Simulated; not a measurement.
This session for a ladder of basis sets of CH5SbSi, SMILES [CH2]1[SiH2][SbH]1 with the program, Python API holds a mistake.

Run as a notebook:

```python
import dft
```

```python
GEOMETRY = '''
C    -0.57640   -0.19700   -0.66680
Si    0.68130    0.81790    0.19160
Sb    0.54980   -1.73230    0.11750
H    -0.49900   -0.04520   -1.78620
H    -1.62680   -0.06530   -0.23370
H     0.21100    1.45330    1.43900
H     1.66510    1.44560   -0.73410
H    -0.31280   -1.73400    1.61700
'''

mol = dft.Crystal.molecule()
for line in GEOMETRY.strip().splitlines():
    symbol, *xyz = line.split()
    mol = mol.atom(symbol, [float(v) for v in xyz])
```

```python
setup = (
    mol.calculation()
    .functional('pbe0')
    .occupations('fermi_dirac', width=0.1)
)
```

```python
energies = {}
for basis in ['def2-SVP', 'def2-SVPD', 'def2-TZVP', 'def2-TZVPP']:
    r = setup.basis(gaussian=basis).run(threads=1).report
    size = r['n_frozen'] + r['n_occupied'][0] + r['n_virtual'][0]
    energies[basis] = (r['reference_energy_ev'] / 27.211386246, r['free_energy_ev'] / 27.211386246)
    print(f'{basis:14s} {size:4d} orbitals  reference {energies[basis][0]:14.6f} Ha  total {energies[basis][1]:14.6f} Ha')
```

    Traceback (most recent call last):
      File "<cell 4>", line 3, in <module>
        r = setup.basis(gaussian=basis).run(threads=1).report
            ~~~~~~~~~~~~~~~~~~~~~~~~~~~~~~~^^^^^^^^^^^
      ...
    dft.RefusalError: invalid value for `basis.gaussian`: such a run doesn't read scf.occupations; remove what it names

What is wrong, and how is it mended?

The fault: in this program a Gaussian-basis run takes no smearing. The change:

```diff
--- before
+++ after
@@
 # %%
-setup = (
-    mol.calculation()
-    .functional('pbe0')
-    .occupations('fermi_dirac', width=0.1)
-)
+setup = mol.calculation().functional('pbe0')
```

Run as a notebook:

(earlier cells as before)

```python
setup = mol.calculation().functional('pbe0')
```

```python
energies = {}
for basis in ['def2-SVP', 'def2-SVPD', 'def2-TZVP', 'def2-TZVPP']:
    r = setup.basis(gaussian=basis).run(threads=1).report
    size = r['n_frozen'] + r['n_occupied'][0] + r['n_virtual'][0]
    energies[basis] = (r['reference_energy_ev'] / 27.211386246, r['free_energy_ev'] / 27.211386246)
    print(f'{basis:14s} {size:4d} orbitals  reference {energies[basis][0]:14.6f} Ha  total {energies[basis][1]:14.6f} Ha')
```

    def2-SVP         83 orbitals  reference    -570.518663 Ha  total    -570.518663 Ha
    def2-SVPD       116 orbitals  reference    -570.522865 Ha  total    -570.522865 Ha
    def2-TZVP       148 orbitals  reference    -570.674050 Ha  total    -570.674050 Ha
    def2-TZVPP      193 orbitals  reference    -570.675335 Ha  total    -570.675335 Ha

```python
last = energies['def2-TZVPP'][1]
for basis, (_, total) in energies.items():
    print(f'{basis:14s} lies {27.211386 * (total - last):9.4f} eV above def2-TZVPP')
```

    def2-SVP       lies    4.2633 eV above def2-TZVPP
    def2-SVPD      lies    4.1489 eV above def2-TZVPP
    def2-TZVP      lies    0.0350 eV above def2-TZVPP
    def2-TZVPP     lies    0.0000 eV above def2-TZVPP

What to keep in mind:
- The drop along the ladder measures the basis error, and is no property of the molecule.
- The geometry is a force-field or estimated start, not a minimum of this method, and the last set is no limit. Much of the fall in a total is atomic energy, which cancels in bond and reaction energies.
- def2 sets replace the cores of elements past krypton by effective core potentials.
- Hardware and time: 15 s on 1 thread of Arm Neoverse V2, with other jobs on the host, peak memory 0.38 GiB.
